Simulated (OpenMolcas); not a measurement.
# Co⁴⁺ in K2NaGaF6: CASSCF levels and susceptibility

Aim: the ligand-field states of Co⁴⁺ in this surrounding, its lowest levels with spin-orbit coupling and its magnetic susceptibility.

Program: OpenMolcas 26.06. Level of theory: state-averaged CASSCF, spin-orbit coupling by RASSI with atomic mean-field integrals. These are calculated values, not measurements, unless marked.

1 further run of the same task is left out (it didn't finish).

## 1. What is computed

```
Species                           : Co⁴⁺ (cobalt, Z = 27, 23 electrons)
Basis                             : ANO-RCC-VTZP [6s5p3d2f1g], 143 functions with the ligands
Scalar Hamiltonian                : DKH2, point nucleus
Inactive shells                   : 1s 2s 2p 3s 3p of the metal, and all ligand shells
Active space                      : 5 electrons in 5 orbitals (3d)
Some configurations of this space : 3d5
Orbitals                          : optimised for each spin and parity, averaged over all roots
```

Outer shells as boxes (Hund's rule):

3d5
```
3d [↑ ][↑ ][↑ ][↑ ][↑ ]
```

Co⁴⁺ is taken with its 6 nearest fluoride ions at 1.938 Å, on the cation site of K2NaGaF6 (a = 8.246 Å). The rest of the host is ab initio model potentials to 7.6 Å and point charges beyond; the distance is set by hand, nothing relaxes, and no local charge compensation is placed. Ligand basis ANO-RCC-VDZP.

```xyz
15

Co    0.0000    0.0000    0.0000
F     1.9380    0.0000    0.0000
F     0.0000    1.9380    0.0000
F    -1.9380    0.0000    0.0000
F     0.0000   -1.9380    0.0000
F     0.0000    0.0000    1.9380
F     0.0000    0.0000   -1.9380
K     2.0615   -2.0615   -2.0615
K    -2.0615    2.0615    2.0615
K     2.0615   -2.0615    2.0615
K    -2.0615    2.0615   -2.0615
K     2.0615    2.0615   -2.0615
K    -2.0615   -2.0615    2.0615
K     2.0615    2.0615    2.0615
K    -2.0615   -2.0615   -2.0615
```

Each step is its own input file, run in one work folder so that later steps find the files of earlier ones. Labels, J, g values, rates, χT and fits are worked out afterwards by a script from the matrices that RASSI stores.

## 2. GATEWAY and SEWARD: basis and integrals

File a.inp:

```
&GATEWAY
Basis set
Co.ANO-RCC-VTZP.
Co1 0.0 0.0 0.0 Angstrom
End of basis
Basis set
F.ANO-RCC-VDZP.
L1 1.938000 0.000000 0.000000 Angstrom
L2 0.000000 1.938000 0.000000 Angstrom
L3 0.000000 0.000000 1.938000 Angstrom
End of basis
Basis set
K.EMB-AIMP.Barandiaran.0s.0s.ECP.K2NaGaF6.
PseudoCharge
* 16 symmetry-unique lattice sites within 7.6 angstrom
End of basis
Basis set
Na.EMB-AIMP.Barandiaran.0s.0s.ECP.K2NaGaF6.
PseudoCharge
* 7 symmetry-unique lattice sites within 7.6 angstrom
End of basis
Basis set
F.EMB-AIMP.Barandiaran.0s.0s.ECP.K2NaGaF6.
PseudoCharge
* 39 symmetry-unique lattice sites within 7.6 angstrom
End of basis
Basis set
Ga.EMB-AIMP.Barandiaran.0s.0s.ECP.K2NaGaF6.
PseudoCharge
* 6 symmetry-unique lattice sites within 7.6 angstrom
End of basis
Symmetry
XYZ
AngMom=0.0 0.0 0.0
AMFI
RICD
XField
1521 Angstrom 0
* Evjen-weighted lattice charges
&SEWARD
```

The run is started by

```sh
$ OMP_NUM_THREADS=1 MOLCAS_MEM=2457 MOLCAS_PROJECT=a pymolcas a.inp > a.log
```

The program printed:

```text
Basis set label: CO.ANO-RCC...6S5P3D2F1G.

      Electronic valence basis set:
      ------------------
      Associated Effective Charge  27.000000 au
      Associated Actual Charge     27.000000 au
      Nuclear Model: Point charge

      Shell  nPrim  nBasis  Cartesian Spherical Contaminant
         s      21       6        X
         p      15       5        X
         d      10       3                 X
         f       6       2                 X
         g       4       1                 X
                  Relativistic Douglas-Kroll-Hess integrals:
                    - DKH order of Hamiltonian: 2
                    - DKH order of Properties : 0
                  Atomic mean-field integrals
```

## 3. CASSCF: sextets, 1 root

File a.inp:

```
&RASSCF
FileOrb=start.orb
Symmetry=1
Spin=6
nActEl=5 0 0
Inactive=18 21
Ras2=5 0
CIRoot=1 1 1
SDav=1
CIMx=300
Iter=150 100
PrWF=0.3
OrbListing=Nothing
MaxOrb=0
LevShft=1.0
>>> COPY $Project.JobIph JOB001
```

The run is started by

```sh
$ OMP_NUM_THREADS=1 MOLCAS_MEM=2457 MOLCAS_PROJECT=a pymolcas a.inp > a.log
```

start.orb holds start orbitals that the driver prepared beforehand, or those of the step before.

The program printed, cut to the lines that bear on the results:

```text
[...]
      Number of active orbitals                  5
[...]
      Spin quantum number                      2.5
[...]
      Active orbitals                            5   0
[...]
      Number of CSFs                             1
      Number of root(s) required                 1
[...]
      Convergence after 20 iterations
[...]
      Natural orbitals and occupation numbers for root  1
      sym 1:   1.000000   1.000000   1.000000   1.000000   1.000000
::    RASSCF root number  1 Total energy:  -1989.95730724
```

## 4. CASSCF: quartets, 24 roots

File a.inp:

```
&RASSCF
FileOrb=start.orb
Symmetry=1
Spin=4
nActEl=5 0 0
Inactive=18 21
Ras2=5 0
CIRoot=24 24 1
SDav=24
CIMx=300
Iter=150 100
PrWF=0.3
OrbListing=Nothing
MaxOrb=0
LevShft=1.0
>>> COPY $Project.JobIph JOB002
```

The program printed, cut to the lines that bear on the results:

```text
[...]
      Number of active orbitals                  5
[...]
      Spin quantum number                      1.5
[...]
      Active orbitals                            5   0
[...]
      Number of CSFs                            24
      Number of root(s) required                24
[...]
      Convergence after 15 iterations
[...]
      Natural orbitals and occupation numbers for root  1
      sym 1:   1.971549   1.000106   0.028451   0.999893   1.000001
      Natural orbitals and occupation numbers for root  2
      sym 1:   1.000006   0.028456   0.999775   1.971544   1.000220
      Natural orbitals and occupation numbers for root  3
      sym 1:   0.999750   1.971543   1.000243   1.000007   0.028457
::    RASSCF root number  1 Total energy:  -1989.86482472
::    RASSCF root number  2 Total energy:  -1989.86482472
::    RASSCF root number  3 Total energy:  -1989.86482472
[...]
::    RASSCF root number 21 Total energy:  -1989.67920607
::    RASSCF root number 22 Total energy:  -1989.65234601
::    RASSCF root number 23 Total energy:  -1989.65234601
::    RASSCF root number 24 Total energy:  -1989.65234601
```

## 5. Reference wave functions, doublets, 75 roots

File a.inp:

```
&RASSCF
FileOrb=start.orb
Symmetry=1
Spin=2
nActEl=5 0 0
Inactive=18 21
Ras2=5 0
CIRoot=75 75 1
SDav=75
CIMx=300
Iter=150 100
PrWF=0.3
OrbListing=Nothing
MaxOrb=0
LevShft=1.0
>>> COPY $Project.JobIph JOB003
```

The run is started by

```sh
$ OMP_NUM_THREADS=1 MOLCAS_MEM=2457 MOLCAS_PROJECT=a pymolcas a.inp > a.log
```

The program printed, cut to the lines that bear on the results:

```text
[...]
      Number of active orbitals                  5
[...]
      Spin quantum number                      0.5
[...]
      Active orbitals                            5   0
[...]
      Number of CSFs                            75
      Number of root(s) required                75
[...]
      Convergence after 16 iterations
[...]
      Natural orbitals and occupation numbers for root  1
      sym 1:   0.031392   1.903689   1.911837   0.098716   1.054366
      Natural orbitals and occupation numbers for root  2
      sym 1:   0.042905   1.949468   1.009701   0.056617   1.941310
      Natural orbitals and occupation numbers for root  3
      sym 1:   1.939188   0.066804   1.031705   1.916202   0.046100
::    RASSCF root number  1 Total energy:  -1989.82373773
::    RASSCF root number  2 Total energy:  -1989.82373773
::    RASSCF root number  3 Total energy:  -1989.82373773
[...]
::    RASSCF root number 27 Total energy:  -1989.70747610
::    RASSCF root number 28 Total energy:  -1989.70572623
::    RASSCF root number 29 Total energy:  -1989.70572623
::    RASSCF root number 30 Total energy:  -1989.70572623
```

## 6. State interaction with spin-orbit coupling

File a.inp:

```
&RASSI
NrOfJobIphs=3 1 24 75
1
1 2 3 4 5 6 7 8 9 10 11 12 13 14 15 16 17 18 19 20 21 22 23 24
1 2 3 4 5 6 7 8 9 10 11 12 13 14 15 16 17 18 19 20 21 22 23 24 25 26 27
28 29 30 31 32 33 34 35 36 37 38 39 40 41 42 43 44 45 46 47 48 49 50 51
52 53 54 55 56 57 58 59 60 61 62 63 64 65 66 67 68 69 70 71 72 73 74 75
IphNames
JOB001
JOB002
JOB003
EJob
SpinOrbit
DIPRint=1.0
SOCoupling=1000.0
Subsets=2
Property=9
'ANGMOM' 1 'ANGMOM' 2 'ANGMOM' 3 'MLTPL  1' 1 'MLTPL  1' 2 'MLTPL  1' 3
'AMFI' 1 'AMFI' 2 'AMFI' 3
SOProperty=3
'ANGMOM' 1 'ANGMOM' 2 'ANGMOM' 3
```

The program printed, cut to the lines that bear on the results:

```text
SPIN-FREE ENERGIES:
  (Shifted by EMIN (a.u.) =      -1989.9573072379)
 SF State       Relative EMIN(au)   Rel lowest level(eV)    D:o, cm**(-1)
     1             0.0000000000        0.0000000000              0.0000
     2             0.0924825148        2.5165774300          20297.5658
     3             0.0924825148        2.5165774300          20297.5658
     4             0.0924825148        2.5165774300          20297.5658
     5             0.1235186467        3.3611136026          27109.2094
     6             0.1235186467        3.3611136026          27109.2094
     7             0.1235186467        3.3611136026          27109.2094
     8             0.1309435239        3.5631548063          28738.7816
    26             0.1335695054        3.6346114020          29315.1180
    27             0.1335695054        3.6346114020          29315.1180
[...]
Eigenvalues of complex Hamiltonian:
   -----------------------------------
  (Shifted by EMIN (a.u.) =      -1989.9573072379)
 SO State       Relative EMIN(au)   Rel lowest level(eV)    D:o, cm**(-1)
     1            -0.0002182247        0.0000000000              0.0000
     2            -0.0002182247        0.0000000000              0.0000
     3            -0.0002181883        0.0000009901              0.0080
     4            -0.0002181883        0.0000009901              0.0080
     5            -0.0002181883        0.0000009901              0.0080
     6            -0.0002181883        0.0000009901              0.0080
     7             0.0915672803        2.4976108288          20144.5899
     8             0.0915672803        2.4976108288          20144.5899
     9             0.0917895257        2.5036584319          20193.3671
    10             0.0917895257        2.5036584319          20193.3671
    11             0.0917895256        2.5036584316          20193.3671
[...]
```

Time for these steps: 49 s (1 thread of Arm Neoverse V2, shared host).

States without spin-orbit coupling:

```csv
state,degeneracy,E (cm-1)
6A1,1,0
4T1,3,20298
4T2,3,27109
4A1,1,28739
2T2,3,29315
4E,2,30737
doublet,3,34368
2A2,1,36534
4T2,3,38102
2T2,3,38487
4E,2,38839
2E,2,41150
2A1,1,43128
2T1,3,46161
4A2,1,46970
2T2,3,47700
2E,2,47719
2T2,3,49587
4T1,3,50669
2A1,1,52939
2E,2,54832
doublet,3,55216
doublet,3,56529
2A2,1,57526
```

With spin-orbit coupling:

| E (cm-1) | Degeneracy | Label | 2S+1 | g |
| --- | --- | --- | --- | --- |
| 0.0 | 6 |  | 6 |  |
| 20145 | 2 | Γ7 | 4 | 2.36 2.36 2.36 |
| 20193 | 4 | Γ8 | 4 |  |
| 20361 | 4 | Γ8 | 4 |  |
| 20484 | 2 | Γ6 | 4 | 2.98 2.98 2.98 |
| 27025 | 2 | Γ7 | 4 | 2.45 2.45 2.45 |
| 27032 | 4 | Γ8 | 4 |  |
| 27115 | 2 | Γ6 | 4 | 2.90 2.90 2.90 |
| 27145 | 4 | Γ8 | 4 |  |
| 28720 | 4 | Γ8 | 4 |  |
| 28793 | 2 | Γ7 | 2 | 2.20 2.20 2.20 |
| 29737 | 4 | Γ8 | 2 |  |
| 30733 | 2 | Γ6 | 4 | 1.80 1.80 1.80 |
| 30735 | 4 | Γ8 | 4 |  |
| 30741 | 2 | Γ7 | 4 | 1.99 1.99 1.99 |
| 34321 | 4 | Γ8 | 2 |  |
| 34710 | 2 | Γ6 | 2 | 0.03 0.03 0.03 |
| 36458 | 2 | Γ7 | 2 | 2.45 2.45 2.45 |
| 37869 | 4 | Γ8 | 4 |  |
| 37904 | 2 | Γ6 | 4 | 2.57 2.57 2.57 |
| 38207 | 2 | Γ7 | 2 | 2.00 2.00 2.00 |
| 38255 | 4 | Γ8 | 4 |  |
| 38365 | 4 | Γ8 | 2 |  |
| 38619 | 2 | Γ7 | 4 | 3.21 3.21 3.21 |

The table of states holds 24 of 43 computed; the rest, higher up, is left out. Principal g values are given for doublets only; a zero marks a field direction without first-order Zeeman splitting.

Powder χT (cm³ K/mol): 4.38 at 2 K, 4.38 at 5 K, 4.38 at 10 K, 4.38 at 20 K, 4.38 at 50 K, 4.38 at 100 K, 4.38 at 150 K, 4.38 at 200 K, 4.38 at 250 K, 4.38 at 300 K.

A ligand-field fit to the states below 45000 cm-1 gives 10Dq = 10916 cm-1, B = 1333 cm-1 and C = 3810 cm-1 (C/B = 2.86), with a deviation of 1148 cm-1.

The orbitals of the open shell are 71 to 96 % metal; the Mulliken charge of the metal is +2.31 e.

## 7. Summary of results

| quantity | value |
| --- | --- |
| method | CASSCF |
| spin-free ground state | 6A1, 1-fold in its orbital part |
| lowest level | 6-fold |
| next level | 20144.6 cm⁻¹ |
| χT at 300 K | 4.38 cm³ K/mol |
| effective moment at 300 K | 5.92 μB |

**Reading.** An active space of the d shell alone favours high spin; real ions in strong fields can be low spin. A ligand-field fit to the states below 45000 cm-1 gives 10Dq = 10916 cm-1, B = 1333 cm-1 and C = 3810 cm-1 (C/B = 2.86), with a deviation of 1148 cm-1. With metal d orbitals alone active, the gaps between spin states are rough; where two lie within a few thousand cm-1, their order is open. The bonds are covalent and no ligand orbital is active, so the numbers are rough.
